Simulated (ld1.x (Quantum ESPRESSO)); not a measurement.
**Holmium: generating and testing an ultrasoft potential**

Task: generate the file, and judge it by its errors in other configurations, its logarithmic derivatives, its ghosts and its cutoff.

The numbers are computed with ld1.x (Quantum ESPRESSO) 7.5 (PBE, scalar-relativistic, spin-unpolarised reference atom).

3 further runs of the same task are left out: 3 that didn't finish.

### 1 Settings

The settings as typed:

```
element                 : holmium (Ho, Z = 67)
type                    : ultrasoft
frozen core             : [Kr] 4d10
valence charge          : 21
reference configuration : 4f11 5s2 5p6 5d0 6s2 6p0
partial waves           : 5s (bound): rcut 1.65, rcutus 1.85 bohr; 6s (bound): rcut 1.65, rcutus 1.85 bohr; 5p (bound): rcut 1.48, rcutus 1.56 bohr; 6p (bound, empty): rcut 1.48, rcutus 1.56 bohr; 5d (bound, empty): rcut 3.60, rcutus 4.10 bohr; 5d channel at 0.3 Ry: rcut 3.60, rcutus 4.10 bohr; 4f (bound): rcut 0.60, rcutus 0.75 bohr; 4f channel at 0.1 Ry: rcut 0.60, rcutus 0.75 bohr
local potential         : all-electron potential smoothed inside 2.85 bohr (lloc = -1)
core correction         : Bessel-smoothed model core inside 0.55 bohr
augmentation charge     : built from norm-conserving waves at rcut, not smoothed further
```

The nodes and maxima of the atom's own shells, from an earlier all-electron run, set the scale for the radii.

All-electron outer shells of the reference configuration (PBE, scalar-relativistic, ld1.x):

```
shell  level (eV)  outermost node (bohr)  outermost maximum (bohr)
   4p     -302.99                   0.27                      0.51
   4d     -159.15                   0.25                      0.53
   5s      -50.38                   0.61                      1.14
   5p      -25.87                   0.66                      1.29
   6s       -3.79                   1.55                      3.43
   4f       -3.14                      –                      0.53
   6p       -1.15                   1.90                      4.75
   5d       -1.04                   0.75                      2.11
```

### 2 The generation run

The input, Ho.in:

```
 &input
   title='Ho', zed=67., rel=1, dft='PBE', iswitch=3,
   config='[Xe] 4f11 5d0 6s2 6p0',
   nld=4, rlderiv=4.45, eminld=-6.0, emaxld=5.0, deld=0.02
 /
 &inputp
   pseudotype=3, tm=.true., lloc=-1, rcloc=2.85,
   nlcc=.true., new_core_ps=.true., rcore=0.55,
   file_pseudopw='Ho.UPF', file_wfcaegen='ae.wfc', file_wfcncgen='nc.wfc', file_beta='beta', file_chi='chi', file_wfcusgen='us.wfc'
 /
8
5S  1  0   2.00   0.00  1.65  1.85  0.0
6S  2  0   2.00   0.00  1.65  1.85  0.0
5P  2  1   6.00   0.00  1.48  1.56  0.0
6P  3  1   0.00   0.00  1.48  1.56  0.0
5D  3  2   0.00   0.00  3.60  4.10  0.0
5D  3  2   0.00   0.30  3.60  4.10  0.0
4F  4  3  11.00   0.00  0.60  0.75  0.0
4F  4  3   0.00   0.10  0.60  0.75  0.0
 &test
   configts(1)='4f11 5s2 5p6 5d0 6s2 6p0'
 /
```

Launch:

```
ld1.x < Ho.in > Ho.out
```

Output in Ho.out (without the banner and most projector matrices):

```text
     Program LD1 v.7.5
     --------------------------- All-electron run ----------------------------

     Ho
     scalar relativistic calculation

     atomic number is 67.00
     dft =PBE   lsd =0 sic =0 latt =0  beta=0.20 tr2=1.0E-14
     Exchange-correlation= PBE
                           (   1   4   3   4   0   0   0)
     mesh =1265 r(mesh) =  99.01857 a.u. xmin = -7.00 dx = 0.01250
     1 Ry =  13.60569312 eV, c = 137.03599908

     n l     nl                  e(Ry)          e(Ha)          e(eV)
     1 0     1S 1( 2.00)     -4079.2450     -2039.6225    -55500.9551
     2 0     2S 1( 2.00)      -682.3114      -341.1557     -9283.3201
     2 1     2P 1( 6.00)      -604.4129      -302.2064     -8223.4560
     3 0     3S 1( 2.00)      -152.3901       -76.1951     -2073.3734
     3 1     3P 1( 6.00)      -128.5900       -64.2950     -1749.5567
     4 0     4S 1( 2.00)       -30.0998       -15.0499      -409.5280
     4 1     4P 1( 6.00)       -22.2694       -11.1347      -302.9907
     3 2     3D 1(10.00)       -98.4148       -49.2074     -1339.0017
     5 0     5S 1( 2.00)        -3.7025        -1.8513       -50.3753
     5 1     5P 1( 6.00)        -1.9011        -0.9505       -25.8656
     4 2     4D 1(10.00)       -11.6975        -5.8488      -159.1532
     4 3     4F 1(11.00)        -0.2309        -0.1155        -3.1421
     5 2     5D 1( 0.00)        -0.0766        -0.0383        -1.0416
     6 0     6S 1( 2.00)        -0.2784        -0.1392        -3.7880
     6 1     6P 1( 0.00)        -0.0843        -0.0421        -1.1463

     final scf error:  9.4E-15 reached in  24 iterations

     Etot =  -25232.704068 Ry,  -12616.352034 Ha, -343308.428208 eV

     Ekin =   27292.082600 Ry,   13646.041300 Ha,  371327.700542 eV
     Encl =  -61840.447780 Ry,  -30920.223890 Ha, -841382.155078 eV
     Eh   =    9856.161961 Ry,    4928.080980 Ha,  134099.915006 eV
     Exc  =    -540.500848 Ry,    -270.250424 Ha,   -7353.888677 eV

     normalization and overlap integrals

     s(1S/1S) =  1.000000  <r> =   0.0207  <r2> =    0.0006  r(max) =   0.0132
     s(2S/2S) =  1.000000  <r> =   0.0881  <r2> =    0.0092  r(max) =   0.0749
     s(2P/2P) =  1.000000  <r> =   0.0781  <r2> =    0.0074  r(max) =   0.0605
     s(3S/3S) =  1.000000  <r> =   0.2298  <r2> =    0.0604  r(max) =   0.2113
     s(3P/3P) =  1.000000  <r> =   0.2289  <r2> =    0.0607  r(max) =   0.2086
     s(4S/4S) =  1.000000  <r> =   0.5188  <r2> =    0.3038  r(max) =   0.4821
     s(4P/4P) =  1.000000  <r> =   0.5501  <r2> =    0.3443  r(max) =   0.5068
     s(3D/3D) =  1.000000  <r> =   0.2079  <r2> =    0.0507  r(max) =   0.1687
     s(5S/5S) =  1.000000  <r> =   1.2768  <r2> =    1.8375  r(max) =   1.1420
     s(5P/5P) =  1.000000  <r> =   1.5214  <r2> =    2.6430  r(max) =   1.2941
     s(4D/4D) =  1.000000  <r> =   0.5964  <r2> =    0.4131  r(max) =   0.5261
     s(4F/4F) =  1.000001  <r> =   0.8561  <r2> =    1.0316  r(max) =   0.5261
     s(5D/5D) =  1.000000  <r> =   3.5967  <r2> =   16.9538  r(max) =   2.1071
     s(6S/6S) =  1.000000  <r> =   4.0657  <r2> =   18.8738  r(max) =   3.4308
     s(6P/6P) =  1.000000  <r> =   5.9222  <r2> =   40.6555  r(max) =   4.7484

     ------------------------ End of All-electron run ------------------------

     --------------------- Generating US pseudopotential ---------------------

      Generating local potential from pseudized AE potential:
      Matching radius rcloc =   2.8500

      Local pseudo, rcloc= 2.844 Estimated cut-off energy=     3.04 Ry

      Computing core charge for nlcc:

       r > 0.55 : true rho core
      Core charge pseudized with two Bessel functions
      Integrated core pseudo-charge :  23.09

      Wfc   5S  rcut= 1.641  Using Troullier-Martins method
      Wfc-us  5S rcutus= 1.859  Estimated cut-off energy=    15.49 Ry

      Wfc   6S  rcut= 1.641  Using Troullier-Martins method
      Wfc-us  6S rcutus= 1.859  Estimated cut-off energy=    30.06 Ry

      Wfc   5P  rcut= 1.485  Using Troullier-Martins method
      Wfc-us  5P rcutus= 1.561  Estimated cut-off energy=    32.15 Ry

      Wfc   6P  rcut= 1.485  Using Troullier-Martins method
      Wfc-us  6P rcutus= 1.561  Estimated cut-off energy=    36.86 Ry

      Wfc   5D  rcut= 3.562  Using Troullier-Martins method
      Wfc-us  5D rcutus= 4.138  Estimated cut-off energy=     6.69 Ry

      Wfc   5D  rcut= 3.562  Using Troullier-Martins method
      Wfc-us  5D rcutus= 4.138  Estimated cut-off energy=    11.80 Ry

      Wfc   4F  rcut= 0.604  Using Troullier-Martins method
      Wfc-us  4F rcutus= 0.756  Estimated cut-off energy=   271.60 Ry

      Wfc   4F  rcut= 0.604  Using Troullier-Martins method
      Wfc-us  4F rcutus= 0.756  Estimated cut-off energy=   272.79 Ry

     ------------------- End of pseudopotential generation -------------------

     [... the all-electron block is printed once more ...]


     Computing logarithmic derivative in   4.43300

       Warning: n=4, l=3 expected 0 nodes, found 1
       Setting wfc to zero for this iteration
       (This warning will only be printed once per wavefunction)

       Warning: n=1, l=0 expected 0 nodes, found 1
       Setting wfc to zero for this iteration
       (This warning will only be printed once per wavefunction)

     Computing logarithmic derivative in   4.43300
     Computing the partial wave expansion
     R is outside the sphere for l=    0 j= 0.00
     R is outside the sphere for l=    0 j= 0.00
     R is outside the sphere for l=    1 j= 0.00
     R is outside the sphere for l=    1 j= 0.00
     R is outside the sphere for l=    2 j= 0.00
     R is outside the sphere for l=    2 j= 0.00
     R is outside the sphere for l=    3 j= 0.00
     R is outside the sphere for l=    3 j= 0.00

     ---------------------- Testing the pseudopotential ----------------------

     Ho
     scalar relativistic calculation

     atomic number is 67.00   valence charge is 21.00
     dft =PBE   lsd =0 sic =0 latt =0  beta=0.20 tr2=1.0E-14
     mesh =1265 r(mesh) =  99.01857 xmin = -7.00 dx = 0.01250

     n l     nl             e AE (Ry)        e PS (Ry)    De AE-PS (Ry)
     4 3     4F   1(11.00)       -0.23094       -0.33116        0.10022  !
     1 0     5S   1( 2.00)       -3.70252       -3.78737        0.08485  !
     2 1     5P   1( 6.00)       -1.90109       -1.98297        0.08188  !
     3 2     5D   1( 0.00)       -0.07655       -0.09952        0.02297  !
     2 0     6S   1( 2.00)       -0.27842       -0.25576       -0.02266  !
     3 1     6P   1( 0.00)       -0.08425       -0.10953        0.02528  !

     eps = 5.1E-15  iter = 21

     Etot =  -25232.704068 Ry,  -12616.352034 Ha, -343308.428208 eV
     Etotps =  -424.576522 Ry,    -212.288261 Ha,   -5776.657864 eV

     Ekin =     301.711989 Ry,     150.855995 Ha,    4105.000734 eV
     Encl =    -668.113841 Ry,    -334.056921 Ha,   -9090.151895 eV
     Ehrt =     322.857538 Ry,     161.428769 Ha,    4392.700590 eV
     Ecxc =    -134.375805 Ry,     -67.187902 Ha,   -1828.275964 eV
     (Ecc =     -83.562390 Ry,     -41.781195 Ha,   -1136.924236 eV)
     Epseu=    -246.656403 Ry,    -123.328202 Ha,   -3355.931329 eV

     ---------------------- End of pseudopotential test ----------------------
```

It took 3.2 s on 1 thread, shared host. This counts the later configuration tests of the new file too.

Partial waves on a coarse radial grid (AE all-electron, PS pseudo):

```tsv
r (bohr)	6p AE	6p PS
0.205	-0.0508	-0.0187
0.410	0.0964	-0.0669
0.615	0.0221	-0.1246
0.820	-0.0986	-0.1697
1.025	-0.1636	-0.1875
1.230	-0.1698	-0.1747
1.435	-0.1363	-0.1365
1.640	-0.0811	-0.0811
1.845	-0.0167	-0.0167
2.050	0.0494	0.0494
2.255	0.1127	0.1127
2.460	0.1711	0.1711
2.665	0.2237	0.2237
2.870	0.2702	0.2702
3.075	0.3108	0.3108
3.280	0.3456	0.3456
3.485	0.3747	0.3747
3.690	0.3986	0.3986
3.895	0.4173	0.4173
4.100	0.4313	0.4313
4.305	0.4409	0.4409
4.510	0.4467	0.4467
4.715	0.4489	0.4489
4.920	0.4481	0.4481
5.125	0.4447	0.4447
5.330	0.4392	0.4392
```

(Part 1 of 2 ends here.)
